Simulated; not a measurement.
# C2H2AlCl: molecular dynamics

Purpose: to follow the molecule's vibrations and see whether its bonds hold. The start is relaxed first. Runs: 100 steps of 1 fs at constant energy, with velocities drawn for 1000 K; 100 steps of 3 fs under a Langevin thermostat at 2000 K; 100 steps of 2 fs under a Langevin thermostat at 2000 K. SMILES of the start: Cl[C]1=[CH][AlH]1.

All numbers below are computed with an electronic-structure code (UKS B3LYP/STO-3G).

## (1) The structure to begin with

Bond lengths: Cl1–C2 1.768 Å, C2–C3 1.414 Å, C2–Al4 1.826 Å, C3–Al4 1.738 Å, C3–H5 1.118 Å, Al4–H6 1.638 Å. Angles: Cl1–C2–C3 146.2°, Cl1–C2–Al4 150.4°, C3–C2–Al4 63.4°, C2–C3–Al4 69.9°, C2–C3–H5 146.6°, Al4–C3–H5 143.5°, C2–Al4–C3 46.7°, C2–Al4–H6 152.1°, C3–Al4–H6 161.2°.

As a file:

```xyz
6

Cl   -1.0170   -2.4162    0.0441
C    -0.2666   -0.8153    0.0270
C     0.9314   -0.0775    0.1658
Al   -0.3912    0.9938   -0.1851
H     2.0324   -0.1134    0.3578
H    -1.2469    2.3646   -0.4558
```

## (2) Preparing the start

input.yaml reads:

```yaml
crystal:
  periodic: [false, false, false]
  atoms:
    - { symbol: Cl, position_ang: [-1.017, -2.4162, 0.0441] }
    - { symbol: C, position_ang: [-0.2666, -0.8153, 0.027] }
    - { symbol: C, position_ang: [0.9314, -0.0775, 0.1658] }
    - { symbol: Al, position_ang: [-0.3912, 0.9938, -0.1851] }
    - { symbol: H, position_ang: [2.0324, -0.1134, 0.3578] }
    - { symbol: H, position_ang: [-1.2469, 2.3646, -0.4558] }
magnetization:
  spin_polarized: true
basis:
  gaussian: { orbitals: STO-3G }
hamiltonian:
  xc: b3lyp
relax:
  f_tol: 0.02
  max_steps: 40
```

Run with:

```sh
$ dft run input.yaml --threads 1 --pin off --max-ram 2048MiB --backend cpu --events-out ev --progress --plain --runs-dir out
```

Standard output, shortened:

```text
Warning: RAYON_NUM_THREADS=1 ignored (pool sized by the plan → 1); use --threads N
[...]
Functional definition: B3LYP
[...]
399 factors; integrals over basis functions are off by at most 1.9e-5 eV
[...]
mean field -20981.44188567 eV, -771.0537675663 hartree, gradient 4.8e-5 eV, S^2 0.000000; 0 other end points of the search recorded, 0 dependent functions left out
[...]
reference -20981.44206298 eV, -771.0537740824 hartree; 22, 22 occupied and 8, 8 virtual orbitals, 399 factors
relax step   1: F+E_penalty+E_count = -20981.44188567 eV  Δ(F+E_penalty+E_count) = +0.000e0 eV  max|allowed force component| = 3.782e0 eV/Å  Δτ_max = 0.0000 Å  (24 SCF iters, accepted)
[...]
relax step   5: F+E_penalty+E_count = -20982.31557037 eV  Δ(F+E_penalty+E_count) = -6.168e-3 eV  max|allowed force component| = 8.378e-2 eV/Å  Δτ_max = 0.0137 Å  (26 SCF iters, accepted)
[...]
relax step   6: F+E_penalty+E_count = -20982.31594011 eV  Δ(F+E_penalty+E_count) = -3.697e-4 eV  max|allowed force component| = 1.383e-2 eV/Å  Δτ_max = 0.0047 Å  (23 SCF iters, accepted)
400 factors; integrals over basis functions are off by at most 1.7e-5 eV
mean field -20982.31594011 eV, -771.0858884743 hartree, gradient 2.5e-5 eV, S^2 0.000000; 1 other end points of the search recorded, 0 dependent functions left out
[...]
reference -20982.31611319 eV, -771.0858948351 hartree; 22, 22 occupied and 8, 8 virtual orbitals, 400 factors
Total energy: -20982.31611319 eV, -771.0858948351 hartree
Atom 0 at    -0.702575    -2.465072     0.106425 Å, force     0.001253    -0.007476    -0.001952 eV/Å
Atom 1 at    -0.326860    -0.676540    -0.002453 Å, force    -0.003516     0.013827     0.006085 eV/Å
Atom 2 at     0.872555    -0.033222     0.147642 Å, force     0.012797     0.004615    -0.007473 eV/Å
Atom 3 at    -0.502753     1.107493    -0.206320 Å, force    -0.008512    -0.012092    -0.001050 eV/Å
Atom 4 at     1.885756    -0.407273     0.361922 Å, force    -0.005950    -0.002660     0.003797 eV/Å
Atom 5 at    -1.184022     2.410615    -0.453416 Å, force     0.003928     0.003787     0.000593 eV/Å
Dipole moment:    -0.001707     0.913771    -0.089295 e Å
```

Wall time 11 s (1 thread of an Arm CPU, shared host); peak memory 0.13 GiB.

The steps of the relaxation:

| step | energy from step 1 (eV) | largest force component (eV/Å) |
| --- | --- | --- |
| 1 | 0.0000 | 3.7817 |
| 2 | -0.7141 | 1.2720 |
| 3 | -0.7299 | 1.9611 |
| 4 | -0.8675 | 0.6002 |
| 5 | -0.8737 | 0.0838 |
| 6 | -0.8741 | 0.0138 |

Step 1 is the start.

After: Bond lengths: Cl1–C2 1.831 Å, C2–C3 1.369 Å, C2–Al4 1.804 Å, C3–Al4 1.822 Å, C3–H5 1.101 Å, Al4–H6 1.491 Å. Angles: Cl1–C2–C3 129.2°, Cl1–C2–Al4 162.3°, C3–C2–Al4 68.5°, C2–C3–Al4 67.1°, C2–C3–H5 131.9°, Al4–C3–H5 161.0°, C2–Al4–C3 44.4°, C2–Al4–H6 158.0°, C3–Al4–H6 157.6°.

## (3) Run 1

100 steps of 1 fs at constant energy, with velocities drawn for 1000 K, from the relaxed start.

input.yaml reads:

```yaml
crystal:
  periodic: [false, false, false]
  atoms:
    - { symbol: Cl, position_ang: [-0.702575, -2.465072, 0.106425] }
    - { symbol: C, position_ang: [-0.32686, -0.67654, -0.002453] }
    - { symbol: C, position_ang: [0.872555, -0.033222, 0.147642] }
    - { symbol: Al, position_ang: [-0.502753, 1.107493, -0.20632] }
    - { symbol: H, position_ang: [1.885756, -0.407273, 0.361922] }
    - { symbol: H, position_ang: [-1.184022, 2.410615, -0.453416] }
magnetization:
  spin_polarized: true
basis:
  gaussian: { orbitals: STO-3G }
hamiltonian:
  xc: b3lyp
md:
  timestep: 1.0
  n_steps: 100
  ensemble: nve
  temperature: 1000.0
  initial_velocities: maxwell_boltzmann
  seed: 552212
```

Run with:

```sh
$ dft run input.yaml --threads 1 --pin off --max-ram 2048MiB --backend cpu --events-out ev --progress --plain --runs-dir out
```

Standard output, shortened:

```text
Warning: RAYON_NUM_THREADS=1 ignored (pool sized by the plan → 1); use --threads N
[...]
Functional definition: B3LYP
[...]
400 factors; integrals over basis functions are off by at most 1.4e-5 eV
[...]
mean field -20982.31594292 eV, -771.0858885779 hartree, gradient 5.4e-5 eV, S^2 0.000000; 0 other end points of the search recorded, 0 dependent functions left out
[...]
reference -20982.31611700 eV, -771.0858949751 hartree; 22, 22 occupied and 8, 8 virtual orbitals, 400 factors
md step     0: t =     0.00 fs  T =  1000.0 K  F+E_penalty+E_count = -20982.31594292 eV  E_kin = 0.517040 eV  conserved = -20981.79890293 eV  (24 SCF iters)
[...]
md step    12: t =    12.00 fs  T =   486.9 K  F+E_penalty+E_count = -20982.04624863 eV  E_kin = 0.251754 eV  conserved = -20981.79449473 eV  (26 SCF iters)
[...]
md step    24: t =    24.00 fs  T =   252.6 K  F+E_penalty+E_count = -20981.92504804 eV  E_kin = 0.130606 eV  conserved = -20981.79444197 eV  (29 SCF iters)
[...]
md step    36: t =    36.00 fs  T =   178.0 K  F+E_penalty+E_count = -20981.88495645 eV  E_kin = 0.092044 eV  conserved = -20981.79291214 eV  (29 SCF iters)
[...]
md step    48: t =    48.00 fs  T =   392.5 K  F+E_penalty+E_count = -20981.99685081 eV  E_kin = 0.202955 eV  conserved = -20981.79389624 eV  (25 SCF iters)
md step    49: t =    49.00 fs  T =   553.2 K  F+E_penalty+E_count = -20982.08268197 eV  E_kin = 0.286042 eV  conserved = -20981.79663971 eV  (25 SCF iters)
```

## (4) The log goes on: dynamics from the start

The log, continued, shortened:

```text
md step    50: t =    50.00 fs  T =   687.3 K  F+E_penalty+E_count = -20982.15293270 eV  E_kin = 0.355358 eV  conserved = -20981.79757452 eV  (25 SCF iters)
[...]
md step    62: t =    62.00 fs  T =   831.9 K  F+E_penalty+E_count = -20982.22648483 eV  E_kin = 0.430100 eV  conserved = -20981.79638467 eV  (28 SCF iters)
[...]
md step    74: t =    74.00 fs  T =   684.8 K  F+E_penalty+E_count = -20982.15149374 eV  E_kin = 0.354049 eV  conserved = -20981.79744440 eV  (29 SCF iters)
[...]
md step    86: t =    86.00 fs  T =   434.1 K  F+E_penalty+E_count = -20982.02106883 eV  E_kin = 0.224466 eV  conserved = -20981.79660253 eV  (29 SCF iters)
[...]
md step    98: t =    98.00 fs  T =   272.9 K  F+E_penalty+E_count = -20981.93468530 eV  E_kin = 0.141081 eV  conserved = -20981.79360463 eV  (30 SCF iters)
[...]
md step    99: t =    99.00 fs  T =   213.6 K  F+E_penalty+E_count = -20981.90316337 eV  E_kin = 0.110432 eV  conserved = -20981.79273089 eV  (30 SCF iters)
[...]
md step   100: t =   100.00 fs  T =   222.3 K  F+E_penalty+E_count = -20981.90743458 eV  E_kin = 0.114959 eV  conserved = -20981.79247562 eV  (27 SCF iters)
Total energy: -20981.90761078 eV, -771.0708826484 hartree
Atom 0 at    -0.666903    -2.473464     0.091877 Å, force    -0.649081    -0.765098     0.282508 eV/Å
Atom 1 at    -0.477922    -0.682571     0.125568 Å, force     4.401201     2.628574    -0.885616 eV/Å
Atom 2 at     0.858521    -0.085324     0.105514 Å, force    -3.332940    -0.611882     0.696267 eV/Å
Atom 3 at    -0.478361     1.147061    -0.216814 Å, force     0.375027    -1.209569     0.185689 eV/Å
Atom 4 at     1.881374    -0.516501     0.303923 Å, force    -0.891608     0.220093    -0.442488 eV/Å
Atom 5 at    -1.119866     2.448541    -0.626371 Å, force     0.097401    -0.262117     0.163640 eV/Å
Dipole moment:     0.002834     0.892864    -0.063592 e Å
```

Run time: 2.5 min. Hardware: 1 thread of an Arm CPU, shared host; peak memory 0.11 GiB.

## (5) Frames and traces

One step in 4; energies are changes from step 0:

| time (fs) | T (K) | potential energy change (meV/atom) | total energy change (meV/atom) |
| --- | --- | --- | --- |
| 0.0 | 1000 | 0.0 | 0.00 |
| 4.0 | 476 | 46.2 | 1.07 |
| 8.0 | 661 | 29.6 | 0.34 |
| 12.0 | 487 | 44.9 | 0.73 |
| 16.0 | 312 | 60.1 | 0.89 |
| 20.0 | 649 | 30.4 | 0.18 |
| 24.0 | 253 | 65.1 | 0.74 |
| 28.0 | 324 | 58.9 | 0.58 |
| 32.0 | 488 | 44.6 | 0.49 |
| 36.0 | 178 | 71.8 | 1.00 |
| 40.0 | 546 | 39.5 | 0.38 |
| 44.0 | 517 | 41.9 | 0.35 |
| 48.0 | 393 | 53.2 | 0.83 |
| 52.0 | 777 | 19.6 | 0.34 |
| 56.0 | 450 | 48.4 | 0.97 |
| 60.0 | 611 | 34.2 | 0.69 |
| 64.0 | 889 | 9.6 | -0.05 |
| 68.0 | 368 | 55.6 | 1.13 |
| 72.0 | 748 | 21.8 | 0.12 |
| 76.0 | 381 | 54.2 | 0.85 |
| 80.0 | 210 | 69.0 | 0.92 |
| 84.0 | 574 | 36.9 | 0.14 |
| 88.0 | 167 | 72.7 | 0.96 |
| 92.0 | 483 | 44.8 | 0.28 |
| 96.0 | 490 | 44.5 | 0.56 |
| 100.0 | 222 | 68.1 | 1.07 |

time (fs), T (K) and a bar:
```
      0.0       1000 ##############################
      4.0        476 ############
      9.0        724 #####################
     13.0        377 #########
     17.0        379 #########
     22.0        539 ###############
     26.0        104 
     30.0        564 ###############
     35.0        219 ####
     39.0        425 ###########
     43.0        610 #################
     48.0        393 ##########
     52.0        777 #######################
     57.0        404 ##########
     61.0        723 #####################
     65.0        768 ######################
     70.0        526 ##############
     74.0        685 ###################
     78.0        183 ###
     83.0        522 ##############
     87.0        292 ######
     91.0        313 #######
     96.0        490 #############
    100.0        222 ####
```

## (6) Frames from the trajectory

Positions (Å) and forces (eV/Å):

```xyz
6
time_fs=12.0 T=487 dE=0.2697
Cl   -0.719   -2.427    0.118   -0.126   -1.448   -0.087
C    -0.289   -0.727   -0.111    2.462    2.727    1.049
C     0.907    0.009    0.185   -0.868   -1.629   -0.983
Al   -0.514    1.058   -0.204   -0.247    0.450    0.221
H     1.980   -0.274    0.417   -1.223   -0.025    0.027
H    -1.253    2.357   -0.147    0.002   -0.073   -0.226
6
time_fs=25.0 T=140 dE=0.4507
Cl   -0.737   -2.425    0.127    0.568    0.431   -0.205
C    -0.164   -0.660   -0.146   -4.823   -4.228   -1.031
C     0.919   -0.017    0.147    3.352    2.104    1.649
Al   -0.542    1.044   -0.193   -0.007    1.499   -0.123
H     1.792   -0.395    0.677    0.844    0.102   -0.147
H    -1.340    2.299   -0.124    0.065    0.091   -0.144
6
time_fs=38.0 T=294 dE=0.3702
Cl   -0.738   -2.431    0.127    0.134   -0.958   -0.185
C    -0.218   -0.738   -0.181    2.279    3.319    1.550
C     0.971    0.006    0.186   -4.114   -0.645   -1.608
Al   -0.546    1.071   -0.182    1.302   -1.261   -0.032
H     1.970   -0.279    0.529    0.253   -0.309    0.243
H    -1.347    2.331   -0.334    0.146   -0.145    0.033
6
time_fs=50.0 T=687 dE=0.1630
Cl   -0.727   -2.455    0.118    0.486    0.441   -0.265
C    -0.246   -0.675   -0.102   -1.760   -1.842    0.453
C     0.877    0.020    0.153    3.047   -0.617    0.380
Al   -0.508    1.069   -0.180   -1.368    1.895   -0.770
H     1.913   -0.295    0.403   -0.432    0.096    0.065
H    -1.234    2.329   -0.507    0.026    0.026    0.137
6
time_fs=62.0 T=832 dE=0.0895
Cl   -0.701   -2.474    0.101   -0.064    0.087    0.142
C    -0.349   -0.677    0.030    1.616    0.800   -0.287
C     0.891   -0.026    0.130   -0.828   -0.834    0.818
Al   -0.505    1.116   -0.206    0.227   -0.171   -0.125
H     1.911   -0.405    0.454   -0.993    0.319   -0.657
H    -1.143    2.433   -0.539    0.042   -0.201    0.108
6
time_fs=75.0 T=541 dE=0.2406
Cl   -0.676   -2.489    0.088   -0.372    0.123    0.176
C    -0.432   -0.664    0.144    2.787    1.527   -0.564
C     0.865   -0.070    0.147   -3.336   -0.128   -0.540
Al   -0.489    1.152   -0.237    0.656   -1.240    0.731
H     1.851   -0.549    0.124    0.214    0.005    0.217
H    -1.091    2.509   -0.488    0.051   -0.287   -0.020
6
time_fs=88.0 T=167 dE=0.4363
Cl   -0.664   -2.490    0.084   -0.256    0.808    0.328
C    -0.424   -0.619    0.175   -4.164   -3.182   -0.504
C     0.751   -0.076    0.127    5.725    0.974   -0.024
Al   -0.455    1.135   -0.234   -1.868    1.694    0.027
H     1.749   -0.499    0.085    0.527   -0.215    0.232
H    -1.080    2.463   -0.514    0.036   -0.079   -0.060
6
time_fs=100.0 T=222 dE=0.4085
Cl   -0.667   -2.474    0.092   -0.649   -0.765    0.282
C    -0.478   -0.683    0.126    4.401    2.629   -0.886
C     0.859   -0.085    0.105   -3.333   -0.612    0.696
Al   -0.478    1.147   -0.217    0.375   -1.210    0.186
H     1.881   -0.516    0.304   -0.892    0.220   -0.443
H    -1.120    2.449   -0.626    0.097   -0.262    0.164
```

On run 1: The temperature starts at 1000 K and averages 497 K in the second half, where it ranges from 115 to 903 K. About half is expected from a start at a minimum: kinetic energy passes into potential energy until both shares match. The total energy strays from its start by at most 1.24 meV/atom, 3.0 % of the mean kinetic energy, fair for a step of 1 fs. The bonding pattern survives the run.

## (7) Run 2

100 steps of 3 fs under a Langevin thermostat at 2000 K, starting from the last frame of an earlier run, with new velocities.

input.yaml reads:

```yaml
crystal:
  periodic: [false, false, false]
  atoms:
    - { symbol: Cl, position_ang: [-0.666903, -2.473464, 0.091877] }
    - { symbol: C, position_ang: [-0.477922, -0.682571, 0.125568] }
    - { symbol: C, position_ang: [0.858521, -0.085324, 0.105514] }
    - { symbol: Al, position_ang: [-0.478361, 1.147061, -0.216814] }
    - { symbol: H, position_ang: [1.881374, -0.516501, 0.303923] }
    - { symbol: H, position_ang: [-1.119866, 2.448541, -0.626371] }
magnetization:
  spin_polarized: true
basis:
  gaussian: { orbitals: STO-3G }
hamiltonian:
  xc: b3lyp
md:
  timestep: 3.0
  n_steps: 100
  ensemble: nvt_langevin
  temperature: 2000.0
  initial_velocities: maxwell_boltzmann
  seed: 49845
  friction: 0.05
```

Run with:

```sh
$ dft run input.yaml --threads 1 --pin off --max-ram 2048MiB --backend cpu --events-out ev --progress --plain --runs-dir out
```

Standard output, shortened:

```text
Warning: RAYON_NUM_THREADS=1 ignored (pool sized by the plan → 1); use --threads N
[...]
Functional definition: B3LYP
[...]
400 factors; integrals over basis functions are off by at most 1.5e-5 eV
[...]
mean field -20981.90744941 eV, -771.0708767180 hartree, gradient 4.9e-6 eV, S^2 0.000000; 0 other end points of the search recorded, 0 dependent functions left out
[...]
reference -20981.90762627 eV, -771.0708832175 hartree; 22, 22 occupied and 8, 8 virtual orbitals, 400 factors
md step     0: t =     0.00 fs  T =  1666.7 K  F+E_penalty+E_count = -20981.90744941 eV  E_kin = 1.292600 eV  (25 SCF iters)
[...]
md step    12: t =    36.00 fs  T =  6526.2 K  F+E_penalty+E_count = -20977.59588383 eV  E_kin = 5.061435 eV  (132 SCF iters)
[...]
md step    24: t =    72.00 fs  T =  2325.8 K  F+E_penalty+E_count = -20974.92519758 eV  E_kin = 1.803770 eV  (43 SCF iters)
[...]
md step    36: t =   108.00 fs  T =  1900.8 K  F+E_penalty+E_count = -20974.99554727 eV  E_kin = 1.474164 eV  (40 SCF iters)
[...]
md step    47: t =   141.00 fs  T =  2120.9 K  F+E_penalty+E_count = -20975.29431905 eV  E_kin = 1.644877 eV  (34 SCF iters)
md step    48: t =   144.00 fs  T =  1425.5 K  F+E_penalty+E_count = -20975.48272798 eV  E_kin = 1.105590 eV  (33 SCF iters)
```

## (8) The log goes on: dynamics from the last frame of an earlier run

The log, continued, shortened:

```text
md step    49: t =   147.00 fs  T =   833.5 K  F+E_penalty+E_count = -20975.37090095 eV  E_kin = 0.646462 eV  (34 SCF iters)
[...]
md step    62: t =   186.00 fs  T =   751.1 K  F+E_penalty+E_count = -20975.31643329 eV  E_kin = 0.582531 eV  (35 SCF iters)
[...]
md step    75: t =   225.00 fs  T =  3386.7 K  F+E_penalty+E_count = -20975.67688667 eV  E_kin = 2.626601 eV  (35 SCF iters)
[...]
md step    88: t =   264.00 fs  T =  1148.4 K  F+E_penalty+E_count = -20975.80663674 eV  E_kin = 0.890617 eV  (33 SCF iters)
[...]
md step    99: t =   297.00 fs  T =  3055.2 K  F+E_penalty+E_count = -20976.37305359 eV  E_kin = 2.369492 eV  (33 SCF iters)
[...]
md step   100: t =   300.00 fs  T =  1925.0 K  F+E_penalty+E_count = -20975.71188124 eV  E_kin = 1.492927 eV  (82 SCF iters)
Total energy: -20975.71210549 eV, -770.8432020284 hartree
Atom 0 at     0.103478    -3.361032    -0.238877 Å, force    -0.668623     2.520750     0.500840 eV/Å
Atom 1 at    -0.400427    -1.579011     0.053191 Å, force     1.272757    -5.243091    -0.337335 eV/Å
Atom 2 at    -0.607249    -0.427965    -0.303605 Å, force     0.914513    -1.120704    -1.739641 eV/Å
Atom 3 at    -1.229111     1.015883     0.419328 Å, force    -1.508771     5.730331     0.605751 eV/Å
Atom 4 at     4.814329    -1.476977    -0.160398 Å, force     0.000162     0.000033    -0.000005 eV/Å
Atom 5 at    -1.213707     2.461053    -0.389581 Å, force    -0.010038    -1.887319     0.970389 eV/Å
Dipole moment:    -0.277719     0.499431     0.377136 e Å
```

It took 2.7 min on 1 thread of an Arm CPU, shared host; peak memory 0.11 GiB.

## (9) Frames and traces

The trajectory, every 6 steps (energies from step 0):

| time (fs) | T (K) | potential energy change (meV/atom) |
| --- | --- | --- |
| 0.0 | 1667 | 0.0 |
| 18.0 | 1114 | 102.8 |
| 36.0 | 6526 | 718.6 |
| 54.0 | 2522 | 1101.4 |
| 72.0 | 2326 | 1163.7 |
| 90.0 | 2013 | 1039.8 |
| 108.0 | 1901 | 1152.0 |
| 126.0 | 1505 | 1241.8 |
| 144.0 | 1426 | 1070.8 |
| 162.0 | 1386 | 1085.5 |
| 180.0 | 966 | 1136.5 |
| 198.0 | 2050 | 1056.1 |
| 216.0 | 2726 | 1089.3 |
| 234.0 | 2192 | 1049.7 |
| 252.0 | 2377 | 941.1 |
| 270.0 | 1481 | 942.2 |
| 288.0 | 2469 | 1149.4 |
| 300.0 | 1925 | 1032.6 |

time (fs), T (K) and a bar:
```
      0.0       1667 #######
     12.0       2651 ################
     27.0       1704 #######
     39.0       3133 #####################
     51.0       4102 ##############################
     66.0       1081 #
     78.0       2451 ##############
     90.0       2013 ##########
    105.0       1552 ######
    117.0       1380 ####
    129.0       2423 ##############
    144.0       1426 #####
    156.0       1199 ##
    171.0        943 
    183.0       1398 ####
    195.0       1473 #####
    210.0       2508 ###############
    222.0       2880 ##################
    234.0       2192 ############
    249.0       2014 ##########
    261.0       1402 ####
    273.0       1603 ######
    288.0       2469 ##############
    300.0       1925 #########
```

Bonds that form or break, judged by distance (formed within 1.15 times the sum of covalent radii and held on average over 12 fs, broken when stretched by half; pairs already stretched at the start don't count as bonds):

| time (fs) | bond | event |
| --- | --- | --- |
| 36.0 | C3–H5 | breaks |
| 120.0 | C2–Al4 | breaks |

[end of part 1 of 2]
